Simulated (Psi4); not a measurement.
# CH3In (SMILES C[In]) at HF/STO-3G

What is the vertical ionisation energy of CH3In at HF/STO-3G? The job is set up through a Python script.

Program for the calculation: Psi4 1.11.

4 further runs of the same task are left out: 4 that didn't finish.

## (1) The molecule

CH3In: 5 atoms, total charge 0, spin state singlet. SMILES: `C[In]`. The coordinates come from a PBE0-D4/def2-TZVP relaxation.

Bond lengths: C1–In2 2.238 Å, C1–H3 1.096 Å, C1–H4 1.096 Å, C1–H5 1.096 Å. Angles: In2–C1–H3 111.3°, In2–C1–H4 111.3°, In2–C1–H5 111.3°, H3–C1–H4 107.6°, H3–C1–H5 107.6°, H4–C1–H5 107.6°.

## (2) Energy and gradient at HF/STO-3G

The input, ch3in.py:

```python
import psi4

psi4.set_memory('2200 MB')
psi4.set_num_threads(1)
psi4.core.set_output_file('run.log', False)

m = psi4.geometry("""
0 1
C     -0.182770     0.073150    -0.070580
In     1.772750    -0.709460     0.684610
H     -0.972960    -0.040920     0.680150
H     -0.502560    -0.460530    -0.972760
H     -0.114460     1.137770    -0.321410
symmetry c1
no_reorient
no_com
""")

psi4.set_options({
    'basis': 'STO-3G',
    'puream': True,
    'e_convergence': 1e-09,
    'd_convergence': 1e-08,
    'scf_type': 'pk',
})

E, wfn = psi4.gradient("hf", return_wfn=True)
psi4.oeprop(wfn, "QUADRUPOLE", "WIBERG_LOWDIN_INDICES", "MAYER_INDICES", title="HF")
print('gradient / Eh bohr^-1')
print(E.np.round(6))
print(f'energy = {wfn.energy():.10f} Eh')
```

Command:

```
$ python ch3in.py
```

run.log:

```text
[...]
  Running in c1 symmetry.
[...]
  Nuclear repulsion =  106.644946659215577
[...]
  Multiplicity = 1
[...]
  Nalpha       = 29
  Nbeta        = 29
[...]
    Number of basis functions: 35
[...]
   @RHF iter   1: -5721.78265887721136   -3.92226e+00   1.35539e-02 DIIS/ADIIS
[...]
   @RHF iter  10: -5721.97820830797627   -1.81899e-12   2.80119e-09 DIIS
[...]
    Orbital Energies [Eh]
    ---------------------
    Doubly Occupied:
       1A   -986.758686     2A   -145.898504     3A   -137.908767
       4A   -137.908767     5A   -137.907916     6A    -27.594367
       7A    -24.611293     8A    -24.611293     9A    -24.607868
      10A    -16.478897    11A    -16.478897    12A    -16.475637
      13A    -16.475637    14A    -16.473804    15A    -10.905097
      16A     -4.157724    17A     -2.975716    18A     -2.975716
      19A     -2.959809    20A     -0.823194    21A     -0.473027
      22A     -0.473026    23A     -0.472105    24A     -0.472105
      25A     -0.461386    26A     -0.443904    27A     -0.443903
      28A     -0.328197    29A     -0.140478
[...]
  @RHF Final Energy: -5721.97820830797627
   => Energetics <=
    Nuclear Repulsion Energy =            106.6449466592155773
    One-Electron Energy =               -8139.8548704119766626
    Two-Electron Energy =                2311.2317154447850953
    Total Energy =                      -5721.9782083079753647
[...]
  -Total Gradient:
     Atom            X                  Y                   Z
    ------   -----------------  -----------------  -----------------
       1       -0.021621260980     0.008657228870    -0.008349794929
       2        0.023456166130    -0.009387422159     0.009058377873
       3       -0.005262237822    -0.002412101606     0.009053642888
       4       -0.000323528217    -0.006817196725    -0.008300732710
       5        0.003750857440     0.009959492678    -0.001461493266
[...]
 Multipole Moments:
 ------------------------------------------------------------------------------------
     Multipole            Electronic (a.u.)      Nuclear  (a.u.)        Total (a.u.)
 ------------------------------------------------------------------------------------
 L = 1.  Multiply by 2.5417464519 to convert [e a0] to [Debye]
 Dipole X            :       -158.9034110          159.0736492            0.1702383
 Dipole Y            :         63.5935693          -63.6616984           -0.0681291
 Dipole Z            :        -61.3662108           61.4319539            0.0657431
 Magnitude           :                                                    0.1947943
 L = 2.  Multiply by 1.3450342976 to convert [e a0^2] to [Debye ang]
 Quadrupole XX       :       -579.1912621          554.9514508          -24.2398113
 Quadrupole XY       :        221.7414940         -219.8570878            1.8844063
[...]
```

The script printed:

```text
gradient / Eh bohr^-1
[[-0.021621  0.008657 -0.00835 ]
 [ 0.023456 -0.009387  0.009058]
 [-0.005262 -0.002412  0.009054]
 [-0.000324 -0.006817 -0.008301]
 [ 0.003751  0.009959 -0.001461]]
energy = -5721.9782083080 Eh
```

It took 6.3 s on 1 thread of Intel Xeon at 2.50GHz (Skylake/Cascade Lake), shared host; peak memory 0.19 GiB.

## (3) The doublet cation: the energy at UHF/STO-3G

The input, job.py:

```python
import psi4

psi4.set_memory(2200000000)
psi4.set_num_threads(1)
psi4.set_output_file('ch3in.out', False)

molecule = psi4.geometry("""
1 2
C
In 1 2.237599
H 1 1.095905 2 111.2562
H 1 1.095905 3 107.62869 2 122.12592
H 1 1.0959 3 107.62891 4 115.74742
symmetry c1
no_reorient
no_com
""")

options = {'reference': 'uhf', 'puream': True, 'e_convergence': 1e-09, 'd_convergence': 1e-08, 'scf_type': 'pk', 'maxiter': 100}
psi4.set_options(options)

E, wfn = psi4.energy("scf/STO-3G", molecule=molecule, return_wfn=True)
psi4.oeprop(wfn, "MAYER_INDICES", "WIBERG_LOWDIN_INDICES", "MULLIKEN_CHARGES")
print('E =', round(E, 9))
for k, v in sorted(psi4.core.scalar_variables().items()):
    print(f'{k:45s} {v:18.10f}')
```

Command:

```
$ python job.py
```

ch3in.out:

```text
[...]
  Running in c1 symmetry.
[...]
  Nuclear repulsion =  106.644946719488303
[...]
  Multiplicity = 2
[...]
  Nalpha       = 29
  Nbeta        = 28
[...]
    Number of basis functions: 35
[...]
   @UHF iter   1: -5721.66154977165024   -3.80115e+00   1.40424e-02 DIIS/ADIIS
[...]
   @UHF iter  13: -5721.85338308826613   -4.54747e-12   5.16973e-09 DIIS
[...]
   @S^2 Observed:                7.848981200E-01
[...]
    Orbital Energies [Eh]
    ---------------------
    Alpha Occupied:
       1A   -987.118504     2A   -146.255669     3A   -138.266174
       4A   -138.266174     5A   -138.265679     6A    -27.948224
       7A    -24.965028     8A    -24.965028     9A    -24.962374
      10A    -16.832748    11A    -16.832748    12A    -16.829875
      13A    -16.829875    14A    -16.828422    15A    -11.199908
      16A     -4.503319    17A     -3.318704    18A     -3.318704
      19A     -3.310940    20A     -1.079552    21A     -0.814935
      22A     -0.814935    23A     -0.808928    24A     -0.808928
      25A     -0.808129    26A     -0.694415    27A     -0.694414
      28A     -0.611039    29A     -0.478946
    Alpha Virtual:
[...]
  @UHF Final Energy: -5721.85338308826613
   => Energetics <=
    Nuclear Repulsion Energy =            106.6449467194883027
    One-Electron Energy =               -8120.8047126886049227
    Two-Electron Energy =                2292.3063828808508333
    Total Energy =                      -5721.8533830882661277
  UHF NO Occupations:
  HONO-2 :   27  A 1.9998106
  HONO-1 :   28  A 1.9830195
[...]
 Multipole Moments:
 ------------------------------------------------------------------------------------
     Multipole            Electronic (a.u.)      Nuclear  (a.u.)        Total (a.u.)
 ------------------------------------------------------------------------------------
 L = 1.  Multiply by 2.5417464519 to convert [e a0] to [Debye]
 Dipole X            :          0.0000110           -0.0000128           -0.0000017
 Dipole Y            :          0.0000001           -0.0000001           -0.0000000
 Dipole Z            :         11.3959911          -10.9368861            0.4591051
 Magnitude           :                                                    0.4591051
[...]
  Mulliken Charges: (a.u.)
   Center  Symbol    Alpha    Beta     Spin     Total
       1     C     3.37272  2.93708  0.43564 -0.30981
       2    IN    24.29331 23.66904  0.62428  1.03765
       3     H     0.44465  0.46463 -0.01997  0.09072
       4     H     0.44465  0.46463 -0.01997  0.09072
       5     H     0.44465  0.46463 -0.01997  0.09072
   Total alpha = 29.00000, Total beta = 28.00000, Total charge =  1.00000
  Mayer Bond Indices:
  Total Bond Index:
[...]
```

The script printed:

```text
E = -5721.853383088
CURRENT ENERGY                                  -5721.8533830883
CURRENT REFERENCE ENERGY                        -5721.8533830883
DD SOLVATION ENERGY                                 0.0000000000
HF KINETIC ENERGY                                5721.0528089352
HF POTENTIAL ENERGY                            -11442.9061920234
HF TOTAL ENERGY                                 -5721.8533830883
HF VIRIAL RATIO                                     2.0001399348
NUCLEAR REPULSION ENERGY                          106.6449467195
ONE-ELECTRON ENERGY                             -8120.8047126886
PCM POLARIZATION ENERGY                             0.0000000000
PE ENERGY                                           0.0000000000
SCF ITERATION ENERGY                            -5721.8533830883
SCF ITERATIONS                                     13.0000000000
SCF TOTAL ENERGY                                -5721.8533830883
TWO-ELECTRON ENERGY                              2292.3063828809
```

Wall time 3.6 s (1 thread of Intel Xeon at 2.50GHz (Skylake/Cascade Lake), shared host); peak memory 0.18 GiB.

## (4) What came out

Level: HF/STO-3G.

| quantity | value |
| --- | --- |
| singlet CH3In: total energy | -5721.97821 Eh |
| singlet CH3In: dipole moment | 0.50 D |
| singlet CH3In: HOMO energy | -3.82 eV |
| singlet CH3In: LUMO energy | 6.31 eV |
| singlet CH3In: HOMO–LUMO gap | 10.14 eV |
| singlet CH3In: largest force on an atom | 1.380 eV/Å |
| doublet cation: total energy | -5721.85338 Eh |
| doublet cation: HOMO energy (highest over α and β) | -13.03 eV |
| doublet cation: LUMO energy (lowest over α and β) | -2.95 eV |
| doublet cation: ⟨S²⟩ | 0.785 |
| vertical ionisation energy (to the doublet cation) | 3.397 eV |

Removing an electron at fixed nuclei costs 3.40 eV (78 kcal/mol). The largest force (singlet CH3In) is 1.38 eV/Å: the shape isn't a stationary point for this species at this level. −ε(HOMO) before ionisation, 3.82 eV, is 0.43 eV above this ionisation energy. In a minimal basis such a difference can be off by several eV, whatever the method. Relativity is left out (singlet CH3In) although the molecule holds a heavy atom. Relativity is left out (doublet cation) although the molecule holds a heavy atom.
